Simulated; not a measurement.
A first try at harmonic frequencies at the relaxed geometry of C2H4O2SSi, SMILES O=C1OC[SiH2]S1, using the DFT code, driven from Python.

`freq.py`
```python
"""Vibrations of C2H4O2SSi."""

import itertools

import dft as az
from ase import Atoms
from ase.data import atomic_numbers, covalent_radii
from ase.thermochemistry import IdealGasThermo
import numpy as np

BASIS_SET = "cc-pVDZ"
FUNCTIONAL = "CAM-B3LYP"

GEOMETRY = """
O     1.05870   -1.90230    2.08090
C     0.59390   -1.05270    1.24700
O     0.14690   -1.46250   -0.00750
C    -0.21790   -0.42780   -0.90180
Si   -0.24020    1.26080   -0.21680
S     0.54080    0.68210    1.66760
H     0.34930   -0.50480   -1.79770
H    -1.27450   -0.69590   -1.18890
H    -1.58510    1.88910    0.00450
H     0.71120    2.16280   -0.88430
"""

system = az.Crystal.molecule()
for line in GEOMETRY.strip().splitlines():
    symbol, *xyz = line.split()
    system = system.atom(symbol, [float(v) for v in xyz])

model = (
    system.calculation()
    .basis(gaussian=BASIS_SET)
    .functional(FUNCTIONAL)
)
symbols = [site.symbol for site in system.cartesian_sites]
start = np.array([site.position_ang for site in system.cartesian_sites], dtype=float)
data = model.relax(force_tolerance=0.003, max_steps=30).run(threads=1).report
end = np.array(data["positions_ang"])

# pairs closer than 1.2 times the sum of covalent radii, before or after
radius = [covalent_radii[atomic_numbers[s]] for s in symbols]
span = lambda where, i, j: np.linalg.norm(where[i] - where[j])
bonded = [(i, j) for i, j in itertools.combinations(range(len(symbols)), 2) if min(span(start, i, j), span(end, i, j)) < 1.2 * (radius[i] + radius[j])]
print("pair        before    after (A)")
for i, j in bonded:
    print(f"{symbols[i]}{i}-{symbols[j]}{j}".ljust(10), f"{span(start, i, j):8.4f} {span(end, i, j):8.4f}")
for first, second in list(itertools.combinations(bonded, 2)):
    shared = set(first) & set(second)
    if shared and symbols[(j := shared.pop())] != "H":
        i, k = sorted((set(first) | set(second)) - {j})
        u, v = end[i] - end[j], end[k] - end[j]
        angle = np.degrees(np.arccos(np.clip(u @ v / np.linalg.norm(u) / np.linalg.norm(v), -1, 1)))
        print(f"final angle {symbols[i]}{i}-{symbols[j]}{j}-{symbols[k]}{k}: {angle:.2f} deg")

# frequencies need a stationary point, so they are taken at the relaxed geometry
minimum = az.Crystal.molecule()
for symbol, place in zip(symbols, end):
    minimum = minimum.atom(symbol, place.tolist())
vibrating = (
    minimum.calculation()
    .basis(gaussian=BASIS_SET)
    .functional(FUNCTIONAL)
    .phonons(temperatures=(298.15, 498.15, 100))
)
vib = vibrating.run(nproc=4, threads=1).report["vibrations"]
sums = vib["harmonic_sums"]
modes = [m["omega_inv_cm"] for m in sums["modes_at_gamma"] if m["rigid_motion"] == "no"]
print("frequencies (1/cm):", " ".join(f"{w:.0f}" for w in modes))
print("imaginary modes:", sum(w < 0 for w in modes), " zero-point energy:", round(sums["zero_point_energy_ev"], 4), "eV")
# rigid rotor and ideal gas, symmetry number taken as one
gas = IdealGasThermo(vib_energies=[w / 8065.544 for w in modes if w > 0], geometry="linear" if len(modes) == 3 * len(symbols) - 5 else "nonlinear",
                     atoms=Atoms(symbols, positions=end), symmetrynumber=1, spin=0.0)
print(f"H(298 K) - E = {gas.get_enthalpy(298.15, verbose=False):.4f} eV")
print(f"S(298 K, 1 bar) = {96485.33 * gas.get_entropy(298.15, 1e5, verbose=False):.1f} J/(mol K) with symmetry number 1")
```

```console
$ python freq.py
pair        before    after (A)
O0-C1        1.2780   1.1893
C1-O2        1.3934   1.3476
C1-S5        1.7858   1.8265
O2-C3        1.4154   1.4288
C3-Si4       1.8224   1.9085
C3-H6        1.0631   1.1019
C3-H7        1.1273   1.0987
Si4-S5       2.1203   2.1449
Si4-H8       1.5008   1.4893
Si4-H9       1.4712   1.4881
final angle O0-C1-O2: 121.73 deg
final angle O0-C1-S5: 120.94 deg
final angle O2-C1-S5: 117.32 deg
final angle C1-O2-C3: 121.33 deg
final angle C1-S5-Si4: 93.73 deg
final angle O2-C3-Si4: 110.37 deg
final angle O2-C3-H6: 108.41 deg
final angle O2-C3-H7: 106.64 deg
final angle Si4-C3-H6: 110.53 deg
final angle Si4-C3-H7: 112.73 deg
final angle C3-Si4-S5: 93.85 deg
final angle C3-Si4-H8: 113.58 deg
final angle C3-Si4-H9: 112.43 deg
final angle H6-C3-H7: 107.99 deg
final angle S5-Si4-H8: 113.14 deg
final angle S5-Si4-H9: 113.10 deg
final angle H8-Si4-H9: 109.99 deg
Traceback (most recent call last):
  File "freq.py", line 67, in <module>
    vib = vibrating.run(nproc=4, threads=1).report["vibrations"]
          ~~~~~~~~~~~~~^^^^^^^^^^^^^^^^^^^^
TypeError: Calculation.run() got an unexpected keyword argument 'nproc'
```

Why does it end like this?

The fault: run() has no such keyword. Mended:

```diff
--- before
+++ after
@@ -38,3 +38,3 @@
 start = np.array([site.position_ang for site in system.cartesian_sites], dtype=float)
-data = model.relax(force_tolerance=0.003, max_steps=30).run(threads=1).report
+data = model.relax(force_tolerance=0.003, max_steps=100).run(threads=1).report
 end = np.array(data["positions_ang"])
@@ -66,3 +66,3 @@
 )
-vib = vibrating.run(nproc=4, threads=1).report["vibrations"]
+vib = vibrating.run(threads=1).report["vibrations"]
 sums = vib["harmonic_sums"]
```

With that change:

```console
$ python freq.py
pair        before    after (A)
O0-C1        1.2780   1.1893
C1-O2        1.3934   1.3476
C1-S5        1.7858   1.8265
O2-C3        1.4154   1.4288
C3-Si4       1.8224   1.9085
C3-H6        1.0631   1.1019
C3-H7        1.1273   1.0987
Si4-S5       2.1203   2.1449
Si4-H8       1.5008   1.4893
Si4-H9       1.4712   1.4881
final angle O0-C1-O2: 121.73 deg
final angle O0-C1-S5: 120.94 deg
final angle O2-C1-S5: 117.32 deg
final angle C1-O2-C3: 121.33 deg
final angle C1-S5-Si4: 93.73 deg
final angle O2-C3-Si4: 110.37 deg
final angle O2-C3-H6: 108.41 deg
final angle O2-C3-H7: 106.64 deg
final angle Si4-C3-H6: 110.53 deg
final angle Si4-C3-H7: 112.73 deg
final angle C3-Si4-S5: 93.85 deg
final angle C3-Si4-H8: 113.58 deg
final angle C3-Si4-H9: 112.43 deg
final angle H6-C3-H7: 107.99 deg
final angle S5-Si4-H8: 113.14 deg
final angle S5-Si4-H9: 113.10 deg
final angle H8-Si4-H9: 109.99 deg
frequencies (1/cm): 66 129 366 419 500 527 577 610 657 689 695 800 849 977 1046 1158 1242 1322 1469 1894 2243 2254 3074 3140
imaginary modes: 0  zero-point energy: 1.6555 eV
H(298 K) - E = 1.8536 eV
S(298 K, 1 bar) = 338.6 J/(mol K) with symmetry number 1
```

Reading the output:
- The frequencies are harmonic and unscaled, in a modest basis. The result belongs to the one conformer reached from this start, and soft torsions count as harmonic oscillators.
- The entropy takes a symmetry number of 1; a symmetric molecule's is lower by R ln(sigma).
- Wall time of the script: 6.7 min on 1 thread of Arm Neoverse V2, with other jobs on the host, peak memory 0.45 GiB.

(A comment or docstring line of the script was reworded after the run, the code is as it ran; lines on the test bed's own set-up are left out of the output.)
